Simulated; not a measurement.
**AlTlO2: how the settings move a single-point run**

How sensitive is a single-point run of AlTlO2 to its settings? A reference run comes first, then six runs with altered input. The cell is built on a prototype (ordering on rocksalt) and needn't be the phase found in nature.

Program: an electronic-structure code. Level of theory: reference: DFT, PBEsol, plane waves, PAW. These are calculated values, not measurements.

### 1 The starting structure

Symmetry: P4/mmm, No. 123, tetragonal system. Conventional cell: a = 3.395 Å, b = 3.395 Å, c = 4.892 Å, α = 90.00°, β = 90.00°, γ = 90.00°. Tl (site symmetry 4/mmm) is surrounded by 6 O at 2.40 to 2.45 Å. O (site symmetry 4/mmm) has 4 Al at 2.40 Å and 2 Tl at 2.45 Å as nearest neighbours. Al (site symmetry 4/mmm) has 6 O at 2.40 to 2.45 Å as nearest neighbours. Around O (site symmetry 4/mmm) lie 4 Tl at 2.40 Å and 2 Al at 2.45 Å.

As a file:

```cif
data_structure
_symmetry_space_group_name_H-M 'P 1'
_symmetry_Int_Tables_number 1
_cell_length_a 3.3950
_cell_length_b 3.3950
_cell_length_c 4.8915
_cell_angle_alpha 90.000
_cell_angle_beta 90.000
_cell_angle_gamma 90.000
_cell_volume 56.38
loop_
_atom_site_label
_atom_site_type_symbol
_atom_site_fract_x
_atom_site_fract_y
_atom_site_fract_z
_atom_site_occupancy
Tl1 Tl 0.00000 0.00000 0.00000 1
O1 O 0.00000 0.00000 0.50000 1
Al1 Al 0.50000 0.50000 0.50000 1
O2 O 0.50000 0.50000 0.00000 1
```

### 2 Baseline

The input, input.yaml:

```yaml
crystal:
  lattice:
    - [3.394971646, 0.0, 0.0]
    - [0.0, 3.394971646, 0.0]
    - [0.0, 0.0, 4.8915014821]
  atoms:
    - { symbol: Tl, position: [0.0, 0.0, 0.0] }
    - { symbol: O, position: [0.0, 0.0, 0.5] }
    - { symbol: Al, position: [0.5, 0.5, 0.5] }
    - { symbol: O, position: [0.5, 0.5, 0.0] }
kpoints:
  mp_grid: { grid: [6, 6, 4] }
hamiltonian:
  xc: pbesol
scf:
  occupations: { method: fermi_dirac, width: 0.02 }
  n_extra_bands: 5
output:
  forces: true
  stress: true
  eigenvalues: true
```

Command:

```console
dft run input.yaml --threads 4 --pin off --max-ram 3686MiB --backend cpu --events-out ev --progress --plain --runs-dir out
```

The log of the run, shortened:

```text
Warning: RAYON_NUM_THREADS=4 ignored (pool sized by the plan → 4); use --threads N
scf.n_extra_bands = 5 over 14 filled bands (N_el = 28.0): the run solves 19 bands
[...]
Pseudopotentials: kind: paw
Pseudopotential: Tl, paw, valence charge 13, recommended cutoff 420 eV (normal), Tl.paw
Pseudopotential: O, paw, valence charge 6, recommended cutoff 420 eV (normal), O.paw
Pseudopotential: Al, paw, valence charge 3, recommended cutoff 420 eV (normal), Al.paw
Functional definition: PBEsol
[...]
Crystal: 4 atoms, lattice volume = 56.379 Å³
Basis set: ecut = 420 eV, 1093 PW (Γ), exchange–correlation on 48×48×72 points (8 copies of the dense FFT grid, shifted against one another)
Bands: 19, of which v1, the nominal top of the filled ones, is band 14 counted from 1 (13 counted from 0)
Symmetry: 16 space group operations
Space group: P4/mmm (ITA 123), of the structure as read, at distance tolerance 3.8e-5 Å
k-points: 30 of 144
[...]
SCF iter   1: F=—  HF=-12939.613491 eV  |F-HF|=—  |Δ(HF+E_count)|=         —  Δρ=1.21e-2  dr2=6.74e-2  ethr=1.77e-3  ⟨swp⟩=6.1  Hψ=2838  notcnv=0
[...]
SCF iter   6: F=-12939.598319 eV  HF=-12939.598319 eV  |F-HF|=8.66e-10  |Δ(HF+E_count)|=   1.35e-8  Δρ=2.16e-6  dr2=2.02e-9  ethr=1.95e-10  ⟨swp⟩=3.3  Hψ=2219  notcnv=0
[...]
SCF converged after 6 iterations
Free energy (F): -12939.598319 eV
[...]
E sigma→0 (E₀):  -12939.597690 eV
Entropy (-TS):   -0.001258 eV (-0.315 meV/atom)
Fermi energy:    10.028665 eV
[...]
--- Forces (eV/Å), atoms counted from 1 ---
  atom   1  Tl    -0.00000000    -0.00000000     0.00000000
  atom   2  O     -0.00000000    -0.00000000     0.00000000
  atom   3  Al     0.00000000     0.00000000     0.00000000
  atom   4  O      0.00000000     0.00000000     0.00000000
[...]
--- Stress (GPa, compression-positive) ---
       -1.734981       0.000000       0.000000
        0.000000      -1.734981       0.000000
        0.000000       0.000000      -2.186771
  P = ⅓ Tr σ = -1.8856 GPa (-18.856 kbar)
--- Band table (eV; the first three rows and the last of 30) ---
  k-point 0: bands = ["-9.4980", "-8.8089", "-1.6378", "-1.0909", "-1.0909", "-0.9887", "-0.7411", "3.1008", "4.7608", "5.1996", "5.1996", "6.2048", "6.2048", "6.3072", "7.8656", "14.4933", "15.2080", "17.6960", "17.6960"]
[...]
```

Run time: 0.4 s. Hardware: 4 threads of Intel Xeon 6975P-C (Granite Rapids), shared host; peak memory 0.38 GiB.

### 3 Changing settings: occupations.width 0.5

input.yaml: that of step 2 with these lines changed.

```diff
@@ -15,3 +15,3 @@
 scf:
-  occupations: { method: fermi_dirac, width: 0.02 }
+  occupations: { method: fermi_dirac, width: 0.5 }
   n_extra_bands: 5
```

Command:

```console
dft run input.yaml --threads 4 --pin off --max-ram 3686MiB --backend cpu --events-out ev --progress --plain --runs-dir out
```

The log of the run, shortened:

```text
Warning: RAYON_NUM_THREADS=4 ignored (pool sized by the plan → 4); use --threads N
scf.n_extra_bands = 5 over 14 filled bands (N_el = 28.0): the run solves 19 bands
[...]
Pseudopotentials: kind: paw
Pseudopotential: Tl, paw, valence charge 13, recommended cutoff 420 eV (normal), Tl.paw
Pseudopotential: O, paw, valence charge 6, recommended cutoff 420 eV (normal), O.paw
Pseudopotential: Al, paw, valence charge 3, recommended cutoff 420 eV (normal), Al.paw
Functional definition: PBEsol
[...]
Crystal: 4 atoms, lattice volume = 56.379 Å³
Basis set: ecut = 420 eV, 1093 PW (Γ), exchange–correlation on 48×48×72 points (8 copies of the dense FFT grid, shifted against one another)
Bands: 19, of which v1, the nominal top of the filled ones, is band 14 counted from 1 (13 counted from 0)
Symmetry: 16 space group operations
Space group: P4/mmm (ITA 123), of the structure as read, at distance tolerance 3.8e-5 Å
[...]
SCF converged after 6 iterations
Free energy (F): -12940.151945 eV
[...]
E sigma→0 (E₀):  -12939.648196 eV
Entropy (-TS):   -1.007498 eV (-251.875 meV/atom)
Fermi energy:    9.988009 eV
[...]
--- Forces (eV/Å), atoms counted from 1 ---
  atom   1  Tl     0.00000000     0.00000000     0.00000000
  atom   2  O     -0.00000000     0.00000000     0.00000000
  atom   3  Al     0.00000000     0.00000000     0.00000000
  atom   4  O      0.00000000     0.00000000     0.00000000
[...]
--- Stress (GPa, compression-positive) ---
       -0.988292       0.000000       0.000000
        0.000000      -0.988292       0.000000
        0.000000       0.000000      -1.688164
  P = ⅓ Tr σ = -1.2216 GPa (-12.216 kbar)
--- Band table (eV; the first three rows and the last of 30) ---
  k-point 0: bands = ["-9.5210", "-8.8333", "-1.6489", "-1.0992", "-1.0992", "-1.0027", "-0.7513", "3.0876", "4.7504", "5.1823", "5.1823", "6.1786", "6.1786", "6.2841", "7.8695", "14.4775", "15.2134", "17.6981", "17.6981"]
[...]
```

It took 0.41 s on 4 threads of Intel Xeon 6975P-C (Granite Rapids), shared host; peak memory 0.37 GiB.

Changing the smearing moves the energy by -12.6 meV/atom (σ→0 values), and the pressure goes from -1.9 to -1.2 GPa.

### 4 Variant: ecutrho_ratio 12

input.yaml: that of step 2 with these lines changed.

```diff
@@ -17,2 +17,3 @@
   n_extra_bands: 5
+  max_iter: 61
 output:
@@ -21 +22,3 @@
   eigenvalues: true
+basis:
+  ecutrho_ratio: 12
```

Command:

```console
dft run input.yaml --threads 4 --pin off --max-ram 3686MiB --backend cpu --events-out ev --progress --plain --runs-dir out
```

The log of the run, shortened:

```text
Warning: RAYON_NUM_THREADS=4 ignored (pool sized by the plan → 4); use --threads N
scf.n_extra_bands = 5 over 14 filled bands (N_el = 28.0): the run solves 19 bands
[...]
Pseudopotentials: kind: paw
Pseudopotential: Tl, paw, valence charge 13, recommended cutoff 420 eV (normal), Tl.paw
Pseudopotential: O, paw, valence charge 6, recommended cutoff 420 eV (normal), O.paw
Pseudopotential: Al, paw, valence charge 3, recommended cutoff 420 eV (normal), Al.paw
Functional definition: PBEsol
[...]
Crystal: 4 atoms, lattice volume = 56.379 Å³
Basis set: ecut = 420 eV, 1093 PW (Γ), exchange–correlation on 80×80×120 points (8 copies of the dense FFT grid, shifted against one another)
Bands: 19, of which v1, the nominal top of the filled ones, is band 14 counted from 1 (13 counted from 0)
Symmetry: 16 space group operations
Space group: P4/mmm (ITA 123), of the structure as read, at distance tolerance 3.8e-5 Å
[...]
SCF converged after 6 iterations
Free energy (F): -12939.598320 eV
[...]
E sigma→0 (E₀):  -12939.597691 eV
Entropy (-TS):   -0.001258 eV (-0.315 meV/atom)
Fermi energy:    10.028666 eV
[...]
--- Forces (eV/Å), atoms counted from 1 ---
  atom   1  Tl    -0.00000000     0.00000000     0.00000000
  atom   2  O     -0.00000000    -0.00000000     0.00000000
  atom   3  Al     0.00000000    -0.00000000     0.00000000
  atom   4  O      0.00000000     0.00000000     0.00000000
[...]
--- Stress (GPa, compression-positive) ---
       -1.734968       0.000000       0.000000
        0.000000      -1.734968       0.000000
        0.000000       0.000000      -2.186768
  P = ⅓ Tr σ = -1.8856 GPa (-18.856 kbar)
--- Band table (eV; the first three rows and the last of 30) ---
  k-point 0: bands = ["-9.4980", "-8.8089", "-1.6378", "-1.0909", "-1.0909", "-0.9887", "-0.7411", "3.1008", "4.7608", "5.1996", "5.1996", "6.2048", "6.2048", "6.3072", "7.8656", "14.4933", "15.2080", "17.6960", "17.6960"]
[...]
```

Run time: 0.57 s. Hardware: 4 threads of Intel Xeon 6975P-C (Granite Rapids), shared host; peak memory 0.43 GiB.

Changing the numerical grids leaves the energy as it was (0.0 meV/atom).

### 5 Changing settings: ecutwfc 250

input.yaml: that of step 2 with these lines changed.

```diff
@@ -21 +21,3 @@
   eigenvalues: true
+basis:
+  ecutwfc: 250
```

Command:

```console
dft run input.yaml --threads 4 --pin off --max-ram 3686MiB --backend cpu --events-out ev --progress --plain --runs-dir out
```

The log of the run, shortened:

```text
Warning: basis.ecutwfc = 250 eV is below the records' recommended 420 eV, and the density's cutoff is lower with it unless basis.ecutrho_ratio is high enough to keep the records' density cutoff: compare with a run at a higher cutoff
Warning: RAYON_NUM_THREADS=4 ignored (pool sized by the plan → 4); use --threads N
scf.n_extra_bands = 5 over 14 filled bands (N_el = 28.0): the run solves 19 bands
[...]
Pseudopotentials: kind: paw
Pseudopotential: Tl, paw, valence charge 13, recommended cutoff 420 eV (normal), Tl.paw
Pseudopotential: O, paw, valence charge 6, recommended cutoff 420 eV (normal), O.paw
Pseudopotential: Al, paw, valence charge 3, recommended cutoff 420 eV (normal), Al.paw
Functional definition: PBEsol
[...]
Crystal: 4 atoms, lattice volume = 56.379 Å³
Basis set: ecut = 250 eV, 513 PW (Γ), exchange–correlation on 36×36×54 points (8 copies of the dense FFT grid, shifted against one another)
Bands: 19, of which v1, the nominal top of the filled ones, is band 14 counted from 1 (13 counted from 0)
[...]
SCF iter   7: F=-12935.185426 eV  HF=-12935.185426 eV  |F-HF|=4.24e-8  |Δ(HF+E_count)|=   4.84e-8  Δρ=1.10e-5  dr2=6.05e-8  ethr=3.57e-10  ⟨swp⟩=4.2  Hψ=2226  notcnv=0
[...]
SCF converged after 7 iterations
Free energy (F): -12935.185426 eV
[...]
E sigma→0 (E₀):  -12935.184830 eV
Entropy (-TS):   -0.001192 eV (-0.298 meV/atom)
Fermi energy:    10.038788 eV
[...]
--- Forces (eV/Å), atoms counted from 1 ---
  atom   1  Tl    -0.00000000     0.00000000     0.00000000
  atom   2  O     -0.00000000    -0.00000000     0.00000000
  atom   3  Al     0.00000000     0.00000000     0.00000000
  atom   4  O      0.00000000     0.00000000     0.00000000
[...]
--- Stress (GPa, compression-positive) ---
       -0.725137       0.000000       0.000000
        0.000000      -0.725137       0.000000
        0.000000       0.000000       0.379272
  P = ⅓ Tr σ = -0.3570 GPa (-3.570 kbar)
--- Band table (eV; the first three rows and the last of 30) ---
  k-point 0: bands = ["-9.7802", "-9.1310", "-1.8765", "-1.3272", "-1.3272", "-1.2148", "-0.9842", "3.1347", "4.6360", "5.2592", "5.2592", "6.2257", "6.2257", "6.3708", "7.8360", "14.6105", "15.2300", "17.7307", "17.7307"]
[...]
```

Wall time 0.33 s (4 threads of Intel Xeon 6975P-C (Granite Rapids), shared host); peak memory 0.33 GiB.

Changing the cutoff moves the energy by +1.10 eV/atom, and the pressure goes from -1.9 to -0.4 GPa. The lower cutoff gives the higher energy: the smaller basis describes the state less well. The log warns that the cutoff is under what these potentials recommend, so the shift is basis error.

### 6 Changed: preconditioner kerker

input.yaml: that of step 2 with these lines changed.

```diff
@@ -17,2 +17,3 @@
   n_extra_bands: 5
+  mixing: { preconditioner: kerker }
 output:
```

Command:

```console
dft run input.yaml --threads 4 --pin off --max-ram 3686MiB --backend cpu --events-out ev --progress --plain --runs-dir out
```

The log of the run, shortened:

```text
Warning: RAYON_NUM_THREADS=4 ignored (pool sized by the plan → 4); use --threads N
scf.n_extra_bands = 5 over 14 filled bands (N_el = 28.0): the run solves 19 bands
[...]
Pseudopotentials: kind: paw
Pseudopotential: Tl, paw, valence charge 13, recommended cutoff 420 eV (normal), Tl.paw
Pseudopotential: O, paw, valence charge 6, recommended cutoff 420 eV (normal), O.paw
Pseudopotential: Al, paw, valence charge 3, recommended cutoff 420 eV (normal), Al.paw
Functional definition: PBEsol
[...]
Crystal: 4 atoms, lattice volume = 56.379 Å³
Basis set: ecut = 420 eV, 1093 PW (Γ), exchange–correlation on 48×48×72 points (8 copies of the dense FFT grid, shifted against one another)
Bands: 19, of which v1, the nominal top of the filled ones, is band 14 counted from 1 (13 counted from 0)
Symmetry: 16 space group operations
Space group: P4/mmm (ITA 123), of the structure as read, at distance tolerance 3.8e-5 Å
[...]
SCF converged after 7 iterations
Free energy (F): -12939.598319 eV
[...]
E sigma→0 (E₀):  -12939.597690 eV
Entropy (-TS):   -0.001259 eV (-0.315 meV/atom)
Fermi energy:    10.028767 eV
[...]
--- Forces (eV/Å), atoms counted from 1 ---
  atom   1  Tl    -0.00000000     0.00000000     0.00000000
  atom   2  O     -0.00000000     0.00000000     0.00000000
  atom   3  Al     0.00000000    -0.00000000     0.00000000
  atom   4  O      0.00000000     0.00000000     0.00000000
[...]
--- Stress (GPa, compression-positive) ---
       -1.734711       0.000000       0.000000
        0.000000      -1.734711       0.000000
        0.000000       0.000000      -2.186924
  P = ⅓ Tr σ = -1.8854 GPa (-18.854 kbar)
--- Band table (eV; the first three rows and the last of 30) ---
  k-point 0: bands = ["-9.4979", "-8.8088", "-1.6378", "-1.0908", "-1.0908", "-0.9887", "-0.7410", "3.1009", "4.7608", "5.1997", "5.1997", "6.2048", "6.2048", "6.3073", "7.8657", "14.4934", "15.2081", "17.6961", "17.6961"]
[...]
```

It took 0.42 s on 4 threads of Intel Xeon 6975P-C (Granite Rapids), shared host; peak memory 0.38 GiB.

Same state: the changed mixing leaves the energy within 0.5 meV/atom. Cost: 7 SCF cycles against 6.

### 7 Variant: accuracy high

input.yaml: that of step 2 with these lines changed.

```diff
@@ -21 +21,2 @@
   eigenvalues: true
+accuracy: high
```

Command:

```console
dft run input.yaml --threads 4 --pin off --max-ram 3686MiB --backend cpu --events-out ev --progress --plain --runs-dir out
```

The log of the run, shortened:

```text
Warning: RAYON_NUM_THREADS=4 ignored (pool sized by the plan → 4); use --threads N
scf.n_extra_bands = 5 over 14 filled bands (N_el = 28.0): the run solves 19 bands
[...]
Pseudopotentials: kind: paw
Pseudopotential: Tl, paw, valence charge 13, recommended cutoff 420 eV (normal), Tl.paw
Pseudopotential: O, paw, valence charge 6, recommended cutoff 420 eV (normal), O.paw
Pseudopotential: Al, paw, valence charge 3, recommended cutoff 420 eV (normal), Al.paw
Functional definition: PBEsol
[...]
Crystal: 4 atoms, lattice volume = 56.379 Å³
Basis set: ecut = 420 eV, 1093 PW (Γ), exchange–correlation on 54×54×80 points (8 copies of the dense FFT grid, shifted against one another)
Bands: 19, of which v1, the nominal top of the filled ones, is band 14 counted from 1 (13 counted from 0)
Symmetry: 16 space group operations
Space group: P4/mmm (ITA 123), of the structure as read, at distance tolerance 3.8e-5 Å
[...]
SCF converged after 8 iterations
Free energy (F): -12939.598319 eV
[...]
E sigma→0 (E₀):  -12939.597690 eV
Entropy (-TS):   -0.001258 eV (-0.315 meV/atom)
Fermi energy:    10.028679 eV
[...]
--- Forces (eV/Å), atoms counted from 1 ---
  atom   1  Tl    -0.00000000     0.00000000     0.00000000
  atom   2  O     -0.00000000     0.00000000     0.00000000
  atom   3  Al     0.00000000     0.00000000     0.00000000
  atom   4  O      0.00000000     0.00000000     0.00000000
[...]
--- Stress (GPa, compression-positive) ---
       -1.734957       0.000000       0.000000
        0.000000      -1.734957       0.000000
        0.000000       0.000000      -2.186778
  P = ⅓ Tr σ = -1.8856 GPa (-18.856 kbar)
--- Band table (eV; the first three rows and the last of 30) ---
  k-point 0: bands = ["-9.4980", "-8.8088", "-1.6377", "-1.0908", "-1.0908", "-0.9887", "-0.7410", "3.1009", "4.7608", "5.1997", "5.1997", "6.2048", "6.2048", "6.3072", "7.8656", "14.4933", "15.2080", "17.6960", "17.6960"]
[...]
```

It took 0.49 s on 4 threads of Intel Xeon 6975P-C (Granite Rapids), shared host; peak memory 0.38 GiB.

The changed input (accuracy level) leaves the energy the same to the digits printed.

### 8 Changed: mp_grid.grid [4, 4, 4]

input.yaml: that of step 2 with these lines changed.

```diff
@@ -11,3 +11,3 @@
 kpoints:
-  mp_grid: { grid: [6, 6, 4] }
+  mp_grid: { grid: [4, 4, 4] }
 hamiltonian:
```

Command:

```console
dft run input.yaml --threads 4 --pin off --max-ram 3686MiB --backend cpu --events-out ev --progress --plain --runs-dir out
```

The log of the run, shortened:

```text
Warning: RAYON_NUM_THREADS=4 ignored (pool sized by the plan → 4); use --threads N
scf.n_extra_bands = 5 over 14 filled bands (N_el = 28.0): the run solves 19 bands
[...]
Pseudopotentials: kind: paw
Pseudopotential: Tl, paw, valence charge 13, recommended cutoff 420 eV (normal), Tl.paw
Pseudopotential: O, paw, valence charge 6, recommended cutoff 420 eV (normal), O.paw
Pseudopotential: Al, paw, valence charge 3, recommended cutoff 420 eV (normal), Al.paw
Functional definition: PBEsol
[...]
Crystal: 4 atoms, lattice volume = 56.379 Å³
Basis set: ecut = 420 eV, 1093 PW (Γ), exchange–correlation on 48×48×72 points (8 copies of the dense FFT grid, shifted against one another)
Bands: 19, of which v1, the nominal top of the filled ones, is band 14 counted from 1 (13 counted from 0)
Symmetry: 16 space group operations
Space group: P4/mmm (ITA 123), of the structure as read, at distance tolerance 3.8e-5 Å
[...]
SCF converged after 6 iterations
Free energy (F): -12939.539504 eV
[...]
E sigma→0 (E₀):  -12939.537791 eV
Entropy (-TS):   -0.003427 eV (-0.857 meV/atom)
Fermi energy:    9.921067 eV
[...]
--- Forces (eV/Å), atoms counted from 1 ---
  atom   1  Tl    -0.00000000     0.00000000     0.00000000
  atom   2  O      0.00000000     0.00000000     0.00000000
  atom   3  Al     0.00000000     0.00000000     0.00000000
  atom   4  O      0.00000000     0.00000000     0.00000000
[...]
--- Stress (GPa, compression-positive) ---
       -1.220055       0.000000       0.000000
        0.000000      -1.220055       0.000000
        0.000000       0.000000      -3.309647
  P = ⅓ Tr σ = -1.9166 GPa (-19.166 kbar)
--- Band table (eV; the first three rows and the last of 18) ---
  k-point 0: bands = ["-9.4852", "-8.7898", "-1.5776", "-1.0348", "-1.0348", "-0.9282", "-0.6875", "3.1075", "4.7804", "5.2053", "5.2053", "6.2256", "6.2256", "6.3222", "7.8403", "14.4968", "15.1749", "17.6619", "17.6619"]
[...]
```

Run time: 0.33 s. Hardware: 4 threads of Intel Xeon 6975P-C (Granite Rapids), shared host; peak memory 0.35 GiB.

Changing the k-point mesh moves the energy by +14.7 meV/atom. The energy is not variational in the mesh, so the sign tells nothing.

### 9 Comparison

| run | ending | energy change | pressure (GPa) | gap (eV) | force (eV/Å) | cycles | time |
| --- | --- | --- | --- | --- | --- | --- | --- |
| reference | converged | 0 | -1.9 | 0.00 | 0.00 | 6 | 0.4 s |
| 1: occupations.width 0.5 | converged | -12.6 meV/atom (σ→0) | -1.2 | 0.00 | 0.00 | 6 | 0.41 s |
| 2: ecutrho_ratio 12 | converged | 0.0 meV/atom | -1.9 | 0.00 | 0.00 | 6 | 0.57 s |
| 3: ecutwfc 250 | converged | +1.10 eV/atom | -0.4 | 0.00 | 0.00 | 7 | 0.33 s |
| 4: preconditioner kerker | converged | 0.0 meV/atom | -1.9 | 0.00 | 0.00 | 7 | 0.42 s |
| 5: accuracy high | converged | 0.0 meV/atom | -1.9 | 0.00 | 0.00 | 8 | 0.49 s |
| 6: mp_grid.grid [4, 4, 4] | converged | +14.7 meV/atom | -1.9 | 0.00 | 0.00 | 6 | 0.33 s |

Residual by cycle in the longest SCF loop of each run; runs are numbered as in the table. The quantity is the density residual dr2, in eV.

| cycle | reference | run 1 | run 2 | run 3 | run 4 | run 5 | run 6 |
| --- | --- | --- | --- | --- | --- | --- | --- |
| 1 | 0.0674 | 0.0929 | 0.0674 | 0.91 | 0.0674 | 0.0674 | 0.0817 |
| 2 | 0.00475 | 0.0177 | 0.00475 | 0.171 | 0.005 | 0.00475 | 0.00308 |
| 3 | 3.9e-5 | 5.2e-4 | 3.9e-5 | 0.00147 | 0.00133 | 3.9e-5 | 1.5e-4 |
| 4 | 1.6e-6 | 1.5e-5 | 1.6e-6 | 1.2e-4 | 0.00109 | 1.6e-6 | 9.7e-6 |
| 5 | 5.5e-8 | 1.1e-6 | 5.1e-8 | 2.0e-5 | 3.2e-5 | 5.1e-8 | 1.6e-7 |
| 6 | 2.0e-9 | 3.0e-8 | 2.0e-9 | 1.9e-6 | 5.3e-7 | 2.0e-9 | 9.3e-9 |
| 7 | - | - | - | 6.1e-8 | 1.0e-7 | 1.2e-10 | - |
| 8 | - | - | - | - | - | 1.4e-12 | - |

**Reading.** Run 3 ran under the cutoff that the potentials recommend, as the log warns, so basis error is mixed into its values, and swamps them where the cutoff is far short.
